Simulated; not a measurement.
# CdBr2: which structure is lowest, part 4 of 4

Which of 2 starting structures gives the lowest energy for CdBr2? Each is relaxed alike.

DFT PBE, scalar-relativistic, plane waves, PAW. Earlier steps stand in the parts before.

## Step 9: Changing settings: dispersion d3bjatm

Contents of input.yaml:

```yaml
crystal:
  lattice:
    - [-2.9239835761, 2.9239835761, 5.8278855679]
    - [2.9239835761, -2.9239835761, 5.8278855679]
    - [2.9239835761, 2.9239835761, -5.8278855679]
  atoms:
    - { symbol: Cd, position: [0.0, 0.0, 0.0] }
    - { symbol: Cd, position: [0.75, 0.25, 0.5] }
    - { symbol: Br, position: [0.2273711492, 0.2273711492, 0.0] }
    - { symbol: Br, position: [0.9773711492, 0.4773711492, 0.5] }
    - { symbol: Br, position: [0.5226288508, 0.0226288508, 0.5] }
    - { symbol: Br, position: [0.7726288508, 0.7726288508, 0.0] }
basis:
  ecutwfc: 420
kpoints:
  mp_grid: { grid: [8, 8, 8] }
hamiltonian:
  xc: pbe
  dispersion: d3bjatm
scf:
  occupations: { method: gaussian, width: 0.02 }
output:
  forces: true
  eigenvalues: true
  stress: true
```

Launch:

```sh
dft run input.yaml --threads 1 --pin off --max-ram 2560MiB --backend cpu --events-out ev --progress --plain --runs-dir out
```

Output:

```text
Warning: RAYON_NUM_THREADS=1 ignored (pool sized by the plan → 1); use --threads N
Engine: dft, aarch64-unknown-linux-gnu
Pseudopotentials: kind: paw
Pseudopotential: Cd, paw, valence charge 20, recommended cutoff 420 eV (normal), Cd.paw
Pseudopotential: Br, paw, valence charge 7, recommended cutoff 420 eV (normal), Br.paw
Functional definition: PBE
  parameter kappa = 0.804
  parameter beta = 0.06672455060314922
  exchange = pbe_x(kappa = kappa, mu = beta*pi^2/3)
  correlation = pbe_c(beta = beta)
Crystal: 6 atoms, lattice volume = 199.306 Å³
Basis set: ecut = 420 eV, 3875 PW (Γ), exchange–correlation on 96×96×96 points (8 copies of the dense FFT grid, shifted against one another)
Bands: 41, of which v1, the nominal top of the filled ones, is band 34 counted from 1 (33 counted from 0)
Symmetry: 16 space group operations
Space group: I41/amd (ITA 141), of the structure as read, at distance tolerance 5.8e-5 Å
k-points: 59 of 512
Non-local potential: Cd, projectors of the file, l = 0: 3, l = 1: 2, l = 2: 2, l = 3: 1
Non-local potential: Br, projectors of the file, l = 0: 2, l = 1: 2, l = 2: 2
PAW form: soft (Blöchl's): semilocal exchange-correlation on the pseudo side does not see the compensation charge
PAW one-centre angular grid: Cd, 590 points (default); XC on 64 Gauss nodes
PAW one-centre angular grid: Br, 110 points (default); XC on 64 Gauss nodes
Initial density: superposition of atomic densities (neutral atoms: chi_scale 0, normalization atom), corrected by the library's trained network
Initial wavefunctions: pseudopotential atomic-orbital guess
Functional: x = pbe(κ = 0.804, μ = 0.2195149727645171), c = pbe(β = 0.06672455060314922)
SCF iter   1: F=—  HF=-27647.922176 eV  |F-HF|=—  |Δ(HF+E_count)|=         —  Δρ=5.64e-4  dr2=4.72e-4  ethr=1.77e-3  ⟨swp⟩=9.5  Hψ=11413  notcnv=0  defer=1
preconditioner: auto → Resta (q_TF=auto, 2.281 Å⁻¹)  ε∞=3.7  [insulator: Δε(μ)=2.272 eV  Ē_g=11.541 eV  σ=0.020 eV  W_gap=1.00  n_scr=36 (ndim 8)  ℏωp=19.0 eV  f_vac=0.173  D(μ)=0.00/eV (n_scr^D=0)  ε∞_Penn≈3.7]
SCF iter   2: F=—  HF=-27647.925360 eV  |F-HF|=—  |Δ(HF+E_count)|=   3.18e-3  Δρ=4.89e-4  dr2=8.68e-4  ethr=6.95e-7  ⟨swp⟩=3.9  Hψ=7161  notcnv=0  defer=86
SCF iter   3: F=—  HF=-27647.925244 eV  |F-HF|=—  |Δ(HF+E_count)|=   1.16e-4  Δρ=3.06e-4  dr2=3.23e-4  ethr=6.95e-7  ⟨swp⟩=2.0  Hψ=2535  notcnv=0  defer=86
SCF iter   4: F=—  HF=-27647.925223 eV  |F-HF|=—  |Δ(HF+E_count)|=   2.17e-5  Δρ=4.40e-5  dr2=5.41e-6  ethr=4.75e-7  ⟨swp⟩=2.0  Hψ=3017  notcnv=0  defer=34
automatic band count: iteration 4 solves 40 bands in place of 41: the levels show a gap, and the empty bands left out lie too high to hold charge; the band table lists the bands solved (type scf.n_extra_bands for more)
SCF iter   5: F=—  HF=-27647.925193 eV  |F-HF|=—  |Δ(HF+E_count)|=   2.91e-5  Δρ=2.53e-5  dr2=1.07e-6  ethr=7.95e-9  ⟨swp⟩=2.9  Hψ=4538  notcnv=0  defer=34
SCF iter   6: F=—  HF=-27647.925193 eV  |F-HF|=—  |Δ(HF+E_count)|=   1.09e-7  Δρ=5.03e-6  dr2=1.11e-7  ethr=1.58e-9  ⟨swp⟩=2.1  Hψ=4105  notcnv=0  defer=34
SCF iter   7: F=-27647.925193 eV  HF=-27647.925193 eV  |F-HF|=2.46e-9  |Δ(HF+E_count)|=   7.13e-8  Δρ=1.61e-6  dr2=1.23e-8  ethr=1.47e-10  ⟨swp⟩=8.0  Hψ=8705  notcnv=0
SCF 1 converged in 7 iterations: F = -27647.925193 eV  dr2 = 1.23e-8
SCF converged after 7 iterations
Free energy (F): -27647.925193 eV
Harris-Foulkes:  -27647.925193 eV  (|F-HF|=2.46e-9)
Internal energy: -27647.925193 eV  (E = F + TS)
E sigma→0 (E₀):  -27647.925193 eV
Fermi energy:    3.805945 eV
--- Per-component energies (eV) ---
  E_band       = -1240.131234
  E_kinetic    = 1539.499074
  E_local      = -10602.783416  (includes V_loc(G=0)·N_el)
  E_nonlocal   = 350.721579
  E_hartree    = 4728.399413
  E_xc         = -1407.775821
  E_vxc        = -852.613347  (∫ρ·V_xc dr)
  E_paw        = -17156.349906  (= ΣΔE_a)
  E_vpaw       = -1131.748717  (= ΣTr[D̂ρ^β])
  E_aug_tail   = 0.000025  (compensation charges beyond the density's cutoff)
  E_ewald      = -5098.303581
  E_disp       = -1.332561  (pairwise vdW)
  E_smearing   = -0.000000  (= −TS)
  E_closure    = 0.000000  (closes the sum)
  Σ components = -27647.925193   (vs F -27647.925193, Δ=0.00e0)
--- Forces (eV/Å), atoms counted from 1 ---
  atom   1  Cd    -0.00000000     0.00000000     0.00000000
  atom   2  Cd     0.00000000    -0.00000000    -0.00000000
  atom   3  Br    -0.00000000     0.00000000     0.01319350
  atom   4  Br     0.00000000     0.00000000     0.01319350
  atom   5  Br     0.00000000    -0.00000000    -0.01319350
  atom   6  Br    -0.00000000     0.00000000    -0.01319350
  max |Σ_I F_I| component: 1.34e-17 eV/Å
--- Stress (GPa, compression-positive) ---
       -1.115740       0.000000       0.000000
        0.000000      -1.115740      -0.000000
        0.000000      -0.000000      -1.152863
  P = ⅓ Tr σ = -1.1281 GPa (-11.281 kbar)
--- Band table (eV; the first three rows and the last of 59) ---
  k-point 0: bands = ["-98.2112", "-98.2112", "-59.3017", "-59.3017", "-59.3015", "-59.3015", "-59.2602", "-59.2599", "-10.8675", "-10.4352", "-10.3962", "-10.3350", "-4.4162", "-4.2184", "-4.2184", "-4.1273", "-4.0967", "-4.0967", "-4.0857", "-4.0647", "-4.0578", "-4.0267", "0.0915", "0.2620", "0.3219", "0.3219", "0.9158", "0.9158", "1.0109", "1.9690", "2.1230", "2.1230", "2.4431", "2.4431", "4.9460", "5.8733", "10.0040", "10.5119", "11.0286", "11.1149"]
  k-point 1: bands = ["-98.2112", "-98.2112", "-59.3016", "-59.3016", "-59.3015", "-59.3015", "-59.2602", "-59.2600", "-10.8347", "-10.4378", "-10.3962", "-10.3455", "-4.4146", "-4.2334", "-4.2179", "-4.1273", "-4.1190", "-4.1100", "-4.0920", "-4.0814", "-4.0812", "-4.0588", "-0.4025", "0.1366", "0.2519", "0.5249", "1.0580", "1.1370", "1.5868", "1.9008", "2.0131", "2.1818", "2.2780", "2.4637", "5.3131", "5.9928", "10.1975", "10.3959", "10.6231", "10.7381"]
  k-point 2: bands = ["-98.2112", "-98.2112", "-59.3016", "-59.3016", "-59.3016", "-59.3015", "-59.2602", "-59.2600", "-10.7462", "-10.4426", "-10.4046", "-10.3723", "-4.4054", "-4.2874", "-4.2194", "-4.2147", "-4.1486", "-4.1341", "-4.1246", "-4.1067", "-4.1066", "-4.0827", "-0.9149", "-0.3986", "0.3080", "1.0516", "1.6121", "1.6736", "1.6753", "1.7048", "1.9197", "2.3362", "2.3368", "2.4983", "6.1602", "6.3600", "9.2680", "9.8045", "10.2530", "10.5106"]
  k-point 58: bands = ["-98.2112", "-98.2112", "-59.3017", "-59.3017", "-59.3015", "-59.3015", "-59.2601", "-59.2601", "-10.6394", "-10.6394", "-10.3883", "-10.3883", "-4.3265", "-4.3265", "-4.2349", "-4.2349", "-4.1064", "-4.1064", "-4.0683", "-4.0683", "-3.9594", "-3.9594", "-0.0511", "-0.0511", "0.5060", "0.5060", "1.1110", "1.1110", "1.4444", "1.4444", "2.1827", "2.1827", "2.3071", "2.3071", "5.5105", "5.5105", "9.8536", "9.8536", "10.7394", "10.7394"]
```

Run time: 24 s. Hardware: 1 thread of Arm Neoverse V1, shared host; peak memory 0.62 GiB.

| run | ending | energy change | pressure (GPa) | gap (eV) | force (eV/Å) | cycles | time |
| --- | --- | --- | --- | --- | --- | --- | --- |
| step 8 | converged | 0 | 0.0 | 2.28 | 0.00 | - | 4.5 min |
| variant | converged | -222.1 meV/atom (offset of the dispersion model) | -1.1 | 2.28 | 0.01 | 7 | 24 s |

Changing the dispersion term moves the energy by -222.1 meV/atom, and the pressure goes from 0.0 to -1.1 GPa. The dispersion term adds attraction between atoms and pulls the pressure down.

## Step 10: Ranking

What follows sums up all 4 parts.

Formation energies count from the elements, computed with the same settings in runs not shown here.

```
candidate                                    start  space group at the end  atoms  volume (Å³/atom)  energy above the lowest (meV/atom)  gap on the mesh (eV)  formation energy (eV/atom)
        B         anatase type (I4_1/amd, No. 141)                I4_1/amd      6             33.22                                 0.0                  2.28                      -0.827
        A  2H molybdenite type (P6_3/mmc, No. 194)                P6_3/mmc      6             34.01                                61.8                  2.33                      -0.765
```

B (I4_1/amd) is lowest, 62 meV/atom under A. The ranking holds among these candidates alone. With -0.83 eV/atom the lowest lies under the elements, which doesn't yet make it stable against other compounds of them. Where a structure here is layered, its layers are held mostly by dispersion, which this level lacks, so their spacing and the stiffness across them are unreliable there.

The gaps are Kohn-Sham values of a semilocal functional, not quasiparticle or optical gaps. Such gaps usually fall short of the measured ones.
